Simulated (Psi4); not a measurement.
# GaNH4 (GaH2(NH2)) at HF/3-21G

What is the vertical singlet–triplet gap of GaNH4 (GaH2(NH2)) at HF/3-21G? 

Program for the calculation: Psi4 1.11.

1 further run of the same task is left out (set aside as unsound or not needed).

**1. The molecule**

The species is GaNH4 (6 atoms), meant as a singlet with charge 0. SMILES: `[H][Ga]([H])[NH2]`. The shape comes from GFN2-xTB, which is rough for such elements, and wasn't checked as a minimum.

Bond lengths: Ga1–N4 1.802 Å, Ga1–H2 1.547 Å, Ga1–H3 1.547 Å, N4–H5 1.013 Å, N4–H6 1.014 Å. Angles: Ga1–N4–H5 125.6°, Ga1–N4–H6 126.0°, H2–Ga1–N4 119.2°, H3–Ga1–N4 119.0°, H5–N4–H6 108.4°, H2–Ga1–H3 121.8°.

**2. The energy at HF/3-21G**

File gah4n.xyz:

```xyz
6
GaH4N
Ga     0.424050     0.733460     0.007650
H      1.890040     0.754090     0.501460
H     -0.291350     2.018260    -0.474150
N     -0.478200    -0.825800    -0.001250
H     -1.435720    -0.951110    -0.308080
H     -0.108820    -1.728900     0.274370
```

File run.py:

```python
import psi4

psi4.set_memory('1600 MB')
psi4.set_num_threads(1)
psi4.core.set_output_file('gah4n.out', False)

with open('gah4n.xyz') as f:
    atoms = ''.join(f.readlines()[2:])
geom = psi4.geometry('0 1\n' + atoms + 'symmetry c1\nno_reorient\nno_com')

psi4.set_options({
    'basis': '3-21G',
    'puream': True,
    'e_convergence': 1e-09,
    'd_convergence': 1e-08,
    'scf_type': 'pk',
})

result, w = psi4.energy('hf', return_wfn=True)
psi4.oeprop(w, 'MAYER_INDICES', 'MULLIKEN_CHARGES', 'DIPOLE')
print(f'hf energy: {result:.10f} Eh')
```

On the command line:

```console
$ python run.py
```

gah4n.out:

```text
[...]
  Running in c1 symmetry.
[...]
  Nuclear repulsion =  108.906552615978455
[...]
  Multiplicity = 1
[...]
  Nalpha       = 21
  Nbeta        = 21
[...]
    Number of basis functions: 39
[...]
   @RHF iter   1: -1969.80793266954265   -4.23758e+00   2.03648e-02 DIIS/ADIIS
[...]
   @RHF iter  10: -1970.31373526939819   -1.09139e-11   6.71867e-09 DIIS
[...]
    Orbital Energies [Eh]
    ---------------------
    Doubly Occupied:
       1A   -376.425860     2A    -47.956870     3A    -42.216634
       4A    -42.214890     5A    -42.214776     6A    -15.441823
       7A     -6.338475     8A     -4.414910     9A     -4.411399
      10A     -4.410640    11A     -1.125654    12A     -1.094512
      13A     -1.094316    14A     -1.093748    15A     -1.091490
      16A     -1.055281    17A     -0.617613    18A     -0.605930
      19A     -0.473814    20A     -0.413287    21A     -0.382964
[...]
  @RHF Final Energy: -1970.31373526939819
   => Energetics <=
    Nuclear Repulsion Energy =            108.9065526159784554
    One-Electron Energy =               -2968.2508079647641352
    Two-Electron Energy =                 889.0305200793876566
    Total Energy =                      -1970.3137352693979665
[...]
 Multipole Moments:
 ------------------------------------------------------------------------------------
     Multipole            Electronic (a.u.)      Nuclear  (a.u.)        Total (a.u.)
 ------------------------------------------------------------------------------------
 L = 1.  Multiply by 2.5417464519 to convert [e a0] to [Debye]
 Dipole X            :        -18.8655528           18.6181487           -0.2474041
 Dipole Y            :        -32.6615042           32.2179407           -0.4435635
 Dipole Z            :         -0.4434485            0.4195192           -0.0239293
 Magnitude           :                                                    0.5084584
[...]
  Mulliken Charges: (a.u.)
   Center  Symbol    Alpha    Beta     Spin     Total
       1    GA    15.06282 15.06282  0.00000  0.87437
       2     H     0.61429  0.61429  0.00000 -0.22858
       3     H     0.61433  0.61433  0.00000 -0.22865
       4     N     4.02562  4.02562  0.00000 -1.05124
       5     H     0.34146  0.34146  0.00000  0.31708
       6     H     0.34149  0.34149  0.00000  0.31702
   Total alpha = 21.00000, Total beta = 21.00000, Total charge = -0.00000
  Mayer Bond Indices:
[...]
```

Standard output:

```text
hf energy: -1970.3137352694 Eh
```

Wall time 1.7 s (1 thread of Intel Xeon Platinum 8488C (Sapphire Rapids), shared host); peak memory 0.2 GiB.

**3. The triplet: energy and gradient at UHF/3-21G**

File job.json:

```json
{
 "schema_name": "qcschema_input",
 "schema_version": 1,
 "molecule": {
  "schema_name": "qcschema_molecule",
  "schema_version": 2,
  "symbols": ["Ga", "H", "H", "N", "H", "H"],
  "geometry": [0.80133836, 1.38603852, 0.0144564, 3.57165796, 1.42502357, 0.94762206, -0.55057171, 3.81395865, -0.89601364, -0.90366703, -1.56053583, -0.00236216, -2.71311759, -1.79733741, -0.58218682, -0.20564, -3.2671475, 0.51848416],
  "molecular_charge": 0,
  "molecular_multiplicity": 3,
  "fix_symmetry": "c1"
 },
 "driver": "gradient",
 "model": {
  "method": "hf",
  "basis": "3-21G"
 },
 "keywords": {
  "reference": "uhf",
  "puream": true,
  "e_convergence": 1e-09,
  "d_convergence": 1e-08,
  "scf_type": "pk",
  "maxiter": 200,
  "scf_properties": ["LOWDIN_CHARGES", "WIBERG_LOWDIN_INDICES", "MULLIKEN_CHARGES"]
 }
}
```

On the command line:

```console
$ psi4 --qcschema job.json -n 1 --memory 1600MB
```

stdout:

```text
[...]
  Running in c1 symmetry.
[...]
  Nuclear repulsion =  108.906552836141557
[...]
  Multiplicity = 3
[...]
  Nalpha       = 22
  Nbeta        = 20
[...]
    Number of basis functions: 39
[...]
   @UHF iter   1: -1969.62523060565650   -4.05488e+00   2.05892e-02 ADIIS/DIIS
[...]
   @UHF iter  15: -1970.16544925324979   -2.95586e-12   4.51984e-09 DIIS
[...]
   @S^2 Observed:                2.026093452E+00
[...]
    Orbital Energies [Eh]
    ---------------------
    Alpha Occupied:
       1A   -376.397429     2A    -47.929868     3A    -42.190083
       4A    -42.188047     5A    -42.187470     6A    -15.658143
       7A     -6.314943     8A     -4.390537     9A     -4.389852
      10A     -4.386979    11A     -1.327805    12A     -1.073943
      13A     -1.072656    14A     -1.071327    15A     -1.065468
      16A     -1.065253    17A     -0.799972    18A     -0.741115
      19A     -0.674987    20A     -0.495831    21A     -0.380818
      22A     -0.158596
    Alpha Virtual:
      23A      0.088621    24A      0.192056    25A      0.205670
[...]
  @UHF Final Energy: -1970.16544925324979
   => Energetics <=
    Nuclear Repulsion Energy =            108.9065528361415573
    One-Electron Energy =               -2967.3465049170954444
    Two-Electron Energy =                 888.2745028277042820
    Total Energy =                      -1970.1654492532495624
  UHF NO Occupations:
  HONO-2 :   20  A 1.9923439
  HONO-1 :   21  A 1.0000000
[...]
 Multipole Moments:
 ------------------------------------------------------------------------------------
     Multipole            Electronic (a.u.)      Nuclear  (a.u.)        Total (a.u.)
 ------------------------------------------------------------------------------------
 L = 1.  Multiply by 2.5417464519 to convert [e a0] to [Debye]
 Dipole X            :          0.5119340           -1.9963096           -1.4843756
 Dipole Y            :          0.8915319           -3.4536159           -2.5620840
 Dipole Z            :          0.0272950           -0.0398680           -0.0125730
 Magnitude           :                                                    2.9610476
[...]
  Mulliken Charges: (a.u.)
   Center  Symbol    Alpha    Beta     Spin     Total
       1    GA    16.06999 14.81146  1.25853  0.11854
       2     H     0.50909  0.64279 -0.13370 -0.15189
       3     H     0.50911  0.64286 -0.13375 -0.15196
       4     N     4.39507  3.22900  1.16607 -0.62407
       5     H     0.25836  0.33692 -0.07855  0.40472
       6     H     0.25838  0.33697 -0.07859  0.40466
   Total alpha = 22.00000, Total beta = 20.00000, Total charge = -0.00000
  Lowdin Charges: (a.u.)
   Center  Symbol    Alpha    Beta     Spin     Total
[...]
  -Total Gradient:
     Atom            X                  Y                   Z
    ------   -----------------  -----------------  -----------------
       1       -0.052176705687    -0.089837788860    -0.000077102805
       2       -0.005141489070     0.010794430209    -0.004066083364
       3        0.012001484780     0.000907518166     0.003666743295
       4        0.048229975003     0.084486286115     0.001111440210
       5        0.002419655864    -0.005150618102     0.001272430570
       6       -0.005332920877    -0.001199827495    -0.001907427904
[...]
```

The result, in JSON:

```text
{
 "driver": "gradient",
 "model": {
  "method": "hf",
  "basis": "3-21G"
 },
 "success": true,
 "return_result": [-0.05217670568721579, -0.08983778886006763, -7.710280526561707e-05, -0.005141489070239091, 0.010794430208806431, -0.004066083364471104, 0.01200148477987386, 0.0009075181661422071, 0.003666743294692451, 0.048229975002689385, 0.08448628611529613, 0.0011114402095029636, 0.0024196558640442456, -0.005150618102024301, 0.0012724305702915967, -0.005332920877175157, -0.0011998274945323462, -0.00190742790442823],
 "properties": {
  "calcinfo_nbasis": 39,
  "calcinfo_nmo": 39,
  "calcinfo_nalpha": 22,
  "calcinfo_nbeta": 20,
  "calcinfo_natom": 6,
  "nuclear_repulsion_energy": 108.90655283614156,
  "return_energy": -1970.1654492532498,
  "return_gradient": [-0.05217670568721579, -0.08983778886006763, -7.710280526561707e-05, -0.005141489070239091, 0.010794430208806431, -0.004066083364471104, 0.01200148477987386, 0.0009075181661422071, 0.003666743294692451, 0.048229975002689385, 0.08448628611529613, 0.0011114402095029636, 0.0024196558640442456, -0.005150618102024301, 0.0012724305702915967, -0.005332920877175157, -0.0011998274945323462, -0.00190742790442823],
  "scf_one_electron_energy": -2967.3465049170954,
  "scf_two_electron_energy": 888.2745028277043,
  "scf_dipole_moment": [-1.4843755604629898, -2.5620839683556165, -0.01257299055114076],
  "scf_total_energy": -1970.1654492532498,
  "scf_total_gradient": [-0.05217670568721579, -0.08983778886006763, -7.710280526561707e-05, -0.005141489070239091, 0.010794430208806431, -0.004066083364471104, 0.01200148477987386, 0.0009075181661422071, 0.003666743294692451, 0.048229975002689385, 0.08448628611529613, 0.0011114402095029636, 0.0024196558640442456, -0.005150618102024301, 0.0012724305702915967, -0.005332920877175157, -0.0011998274945323462, -0.00190742790442823],
  "scf_iterations": 15
 }
}
```

Wall time 1.9 s (1 thread of Intel Xeon Platinum 8488C (Sapphire Rapids), shared host); peak memory 0.2 GiB.

**4. What came out**

Level: HF/3-21G.

| quantity | value |
| --- | --- |
| singlet: total energy | -1970.31374 Eh |
| singlet: dipole moment | 1.29 D |
| singlet: HOMO energy | -10.42 eV |
| singlet: LUMO energy | 2.19 eV |
| singlet: HOMO–LUMO gap | 12.61 eV |
| triplet: total energy | -1970.16545 Eh |
| triplet: dipole moment | 7.53 D |
| triplet: HOMO energy (highest over α and β) | -4.32 eV |
| triplet: LUMO energy (lowest over α and β) | -0.39 eV |
| triplet: ⟨S²⟩ | 2.026 |
| triplet: largest force on an atom | 5.342 eV/Å |
| vertical energy of the triplet above the singlet | 4.035 eV |

At this shape the triplet lies 4.04 eV (93 kcal/mol) above the singlet.
